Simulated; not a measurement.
# BiSb: response to a displaced atom

BiSb is deformed so: atom 1 (Bi) moved by (0.050, 0.000, 0.000) Å. What stress and forces result, by LAPW, PAW and all-electron datasets made for the crystal?

Program: an electronic-structure code. Level of theory: DFT PBE, scalar-relativistic. These are calculated values, not measurements.

1 further run of the same task is left out (set aside as unsound or not needed).

## 1. The system as given

The structure is cubic, space group F-43m (No. 216). The conventional cell has a = 7.138 Å, b = 7.138 Å, c = 7.138 Å, α = 90.00°, β = 90.00°, γ = 90.00°. Around Bi (site symmetry -43m) lie 4 Sb at 3.09 Å. Sb (site symmetry -43m) has 4 Bi at 3.09 Å as nearest neighbours.

Structure file:

```xyz
2
Lattice="0.0000 3.5691 3.5691 3.5691 0.0000 3.5691 3.5691 3.5691 0.0000" Properties=species:S:1:pos:R:3 pbc="T T T"
Bi    0.0000    0.0000    0.0000
Sb    1.7846    1.7846    1.7846
```

Atoms are numbered in the order of the input: Bi1, Sb2.

## 2. The deformed structure

Space group F-43m before, Imm2 after.

## 3. All-electron LAPW

Contents of input.yaml:

```yaml
crystal:
  lattice:
    - [0.0, 3.569147577, 3.569147577]
    - [3.569147577, 0.0, 3.569147577]
    - [3.569147577, 3.569147577, 0.0]
  atoms:
    - { symbol: Bi, position: [-0.0070044736, 0.0070044736, 0.0070044736] }
    - { symbol: Sb, position: [0.25, 0.25, 0.25] }
kpoints:
  mp_grid: { grid: [10, 10, 10] }
scf:
  occupations: { method: fermi_dirac, width: 0.08 }
hamiltonian:
  xc: pbe
  pseudopotentials: { kind: all_electron, lapw: { basis_error: 0.001 } }
output:
  forces: true
  stress: true
  eigenvalues: true
```

What it wrote, shortened:

```text
LAPW: plane waves up to 7.381 Å⁻¹, error target 1.0e-3 eV per atom; small_component_spin mean_spin; Sb in spheres of 1.511 Å, 23 of its electrons in bands, Dirac shells []; Bi in spheres of 1.551 Å, 37 of its electrons in bands, Dirac shells []
[...]
Pseudopotentials: kind: all_electron
Pseudopotential: Bi, LAPW, valence charge 37, Koelling and Harmon's equation, gaussian nucleus
Pseudopotential: Sb, LAPW, valence charge 23, Koelling and Harmon's equation, gaussian nucleus
Functional definition: PBE
[...]
Crystal: 2 atoms, lattice volume = 90.933 Å³
Basis set: ecut = 207.57585567016815 eV, 609 PW (Γ), exchange–correlation at level 2
Bands: 36, of which v1, the nominal top of the filled ones, is band 30 counted from 1 (29 counted from 0)
Symmetry: 4 space group operations
Space group: Imm2 (ITA 44), of the structure as read, at distance tolerance 4.5e-5 Å
k-points: 171 of 1000 (time reversal used)
[...]
SCF iter   1: F=—  HF=-762073.773111 eV  |F-HF|=—  |Δ(HF+E_count)|=         —  Δρ=1.24e-2  dr2=2.79e-1  ethr=4.65e-4  ⟨swp⟩=2.8  Hψ=38685  notcnv=0
[...]
SCF iter   8: F=-762073.722541 eV  HF=-762073.722541 eV  |F-HF|=1.28e-9  |Δ(HF+E_count)|=   2.43e-8  Δρ=1.86e-6  dr2=6.30e-9  ethr=3.22e-10  ⟨swp⟩=2.9  Hψ=18659  notcnv=0
[...]
SCF converged after 8 iterations
Free energy (F): -762073.722541 eV
[...]
E sigma→0 (E₀):  -762073.711357 eV
Entropy (-TS):   -0.022367 eV (-11.184 meV/atom)
Fermi energy:    8.222112 eV
[...]
--- Forces (eV/Å), atoms counted from 1 ---
  atom   1  Bi    -0.19580561    -0.00000000     0.00000000
  atom   2  Sb     0.19581362     0.00000000    -0.00000000
[...]
--- Stress (GPa, compression-positive) ---
        0.076743       0.000000      -0.000000
        0.000000       0.076101       0.573303
       -0.000000       0.573303       0.076101
  P = ⅓ Tr σ = 0.0763 GPa (0.763 kbar)
--- Band table (eV; the first three rows and the last of 171) ---
[...]
```

Wall time 2.1 min (1 thread, shared host).

This run gives: pressure 0.08 GPa; no gap; largest force 0.196 eV/Å.

## 4. PAW with frozen cores

input.yaml, as its differences from that of step 3:

```diff
@@ -14,3 +14,3 @@
   xc: pbe
-  pseudopotentials: { kind: all_electron, lapw: { basis_error: 0.001 } }
+  pseudopotentials: { kind: paw }
 output:
@@ -19 +19,2 @@
   eigenvalues: true
+  efg: { contact_densities: true }
```

What it wrote, shortened:

```text
Sb, Bi: output.efg is read without spin–orbit coupling, which moves field gradients at and beside such atoms by some per cent and up to a factor of two; PAW files take it under magnetization.noncollinear and magnetization.spin_orbit
[...]
Pseudopotentials: kind: paw
Pseudopotential: Bi, paw, valence charge 15, recommended cutoff 420 eV (normal)
Pseudopotential: Sb, paw, valence charge 15, recommended cutoff 420 eV (normal)
[... 1 set-up line as earlier in the session ...]
[...]
Crystal: 2 atoms, lattice volume = 90.933 Å³
Basis set: ecut = 420 eV, 1807 PW (Γ), exchange–correlation on 72×72×72 points (8 copies of the dense FFT grid, shifted against one another)
Bands: 19, of which v1, the nominal top of the filled ones, is band 15 counted from 1 (14 counted from 0)
[... 2 set-up lines as earlier in the session ...]
[...]
  atom   1  Bi    -0.19564689     0.00000000    -0.00000000
  atom   2  Sb     0.19564643    -0.00000000     0.00000000
[...]
--- Stress (GPa, compression-positive) ---
        0.066097       0.000000      -0.000000
        0.000000       0.065405       0.572729
       -0.000000       0.572729       0.065405
  P = ⅓ Tr σ = 0.0656 GPa (0.656 kbar)
--- PAW observables at the nuclei: V_zz in 10²¹ V/m², potentials from the cell's mean, atoms counted from 1 ---
  atom   1  Bi V_zz =    -1.216072   η = 0.6273   by run symmetry: allowed
            electrostatic potential = -17825.428414 V   contact ρ = 17906480.082684 e/Å³
  atom   2  Sb V_zz =    -0.218910   η = 0.4084   by run symmetry: allowed
            electrostatic potential = -8405.711685 V   contact ρ = 1350122.795857 e/Å³
--- Band table (eV; the first three rows and the last of 171) ---
  k-point 0: bands = ["-22.9078", "-22.9053", "-22.9025", "-22.8980", "-22.8979", "-16.9682", "-16.9659", "-16.9635", "-16.9523", "-16.9520", "-6.1080", "-0.5476", "4.3000", "4.4460", "4.5840", "6.5360", "6.6579", "6.7912", "9.5836"]
[...]
```

Wall time 32 s (1 thread, shared host).

Result: pressure 0.07 GPa; no gap; largest force 0.196 eV/Å; Vzz Bi1 -1.22 (η = 0.63), Sb2 -0.22 (η = 0.41) (10²¹ V/m²).

## 5. All-electron PAW on datasets made for the crystal

input.yaml, as its differences from that of step 4:

```diff
@@ -14,3 +14,3 @@
   xc: pbe
-  pseudopotentials: { kind: paw }
+  pseudopotentials: { kind: all_electron, datasets: crystal }
 output:
```

What it wrote, shortened:

```text
[...]
Sb, Bi: output.efg is read without spin–orbit coupling, which moves field gradients at and beside such atoms by some per cent and up to a factor of two; PAW files take it under magnetization.noncollinear and magnetization.spin_orbit
[...]
[... 1 set-up line as earlier in the session ...]
Pseudopotential: Bi, paw, valence charge 15, recommended cutoff 240 eV (normal), Koelling and Harmon's equation, gaussian nucleus
Pseudopotential: Sb, paw, valence charge 15, recommended cutoff 240 eV (normal), Koelling and Harmon's equation, gaussian nucleus
[... 1 set-up line as earlier in the session ...]
[...]
Crystal: 2 atoms, lattice volume = 90.933 Å³
Basis set: ecut = 240 eV, 749 PW (Γ), exchange–correlation on 54×54×54 points (8 copies of the dense FFT grid, shifted against one another)
Bands: 19, of which v1, the nominal top of the filled ones, is band 15 counted from 1 (14 counted from 0)
[...]
  atom   1  Bi    -0.19582666     0.00000000    -0.00000000
  atom   2  Sb     0.19584166    -0.00000000     0.00000000
[...]
--- Stress (GPa, compression-positive) ---
        0.075410       0.000000      -0.000000
        0.000000       0.074758       0.573444
       -0.000000       0.573444       0.074758
  P = ⅓ Tr σ = 0.0750 GPa (0.750 kbar)
--- PAW observables at the nuclei: V_zz in 10²¹ V/m², potentials from the cell's mean, atoms counted from 1 ---
  atom   1  Bi V_zz =    -1.244044   η = 0.6334   by run symmetry: allowed
            electrostatic potential = -17825.365103 V   contact ρ = 17893982.426305 e/Å³
  atom   2  Sb V_zz =    -0.240559   η = 0.2919   by run symmetry: allowed
            electrostatic potential = -8405.691039 V   contact ρ = 1350007.846148 e/Å³
--- Band table (eV; the first three rows and the last of 171) ---
  k-point 0: bands = ["-20.6258", "-20.6234", "-20.6208", "-20.6162", "-20.6161", "-14.6852", "-14.6828", "-14.6804", "-14.6692", "-14.6689", "-3.8223", "1.7379", "6.5850", "6.7311", "6.8690", "8.8212", "8.9432", "9.0765"]
[...]
```

Run time: 50 s. Hardware: 1 thread, shared host.

Read from it: pressure 0.07 GPa; no gap; largest force 0.196 eV/Å; Vzz Bi1 -1.24 (η = 0.63), Sb2 -0.24 (η = 0.29) (10²¹ V/m²).

## 6. Stress and forces compared

Stress (GPa, compression positive):

```tsv
method	xx	yy	zz	yz	xz	xy
LAPW	0.08	0.08	0.08	0.57	0.00	0.00
PAW	0.07	0.07	0.07	0.57	0.00	0.00
crystal datasets	0.08	0.07	0.07	0.57	0.00	0.00
```

Forces (eV/Å):

```tsv
atom	LAPW x	LAPW y	LAPW z	PAW x	PAW y	PAW z	crystal datasets x	crystal datasets y	crystal datasets z
Bi1	-0.196	0.000	0.000	-0.196	0.000	0.000	-0.196	0.000	0.000
Sb2	0.196	0.000	0.000	0.196	0.000	0.000	0.196	0.000	0.000
```

| method | pressure (GPa) | largest force (eV/Å) | Vzz Bi1 (10²¹ V/m²) | Vzz Sb2 (10²¹ V/m²) | SCF cycles, all passes | time |
| --- | --- | --- | --- | --- | --- | --- |
| LAPW | 0.08 | 0.196 | – | – | 8 | 2.1 min |
| PAW | 0.07 | 0.196 | -1.22 | -0.22 | 8 | 32 s |
| crystal datasets | 0.07 | 0.196 | -1.24 | -0.24 | 10 | 50 s |

## 7. Outcome

| quantity | value |
| --- | --- |
| pressure | LAPW 0.08, PAW 0.07, crystal datasets 0.07 GPa |
| largest shear or deviatoric stress (LAPW) | 0.57 GPa |
| force on Bi1 along the move | -0.196 eV/Å |

The force on Bi1 points against the move, a stiffness of 3.92 eV/Å² with all periodic images moving together. No run of the undeformed cell stands beside it, so the pressure holds what the given cell had before the change. PAW: stress within 0.01 GPa of LAPW, forces within 1 meV/Å. Crystal datasets: stress within 0.01 GPa of LAPW, forces within 1 meV/Å. Spin-orbit coupling is left out, though the cell holds Bi; in elements this heavy it can shift bands and gaps by tenths of an eV.
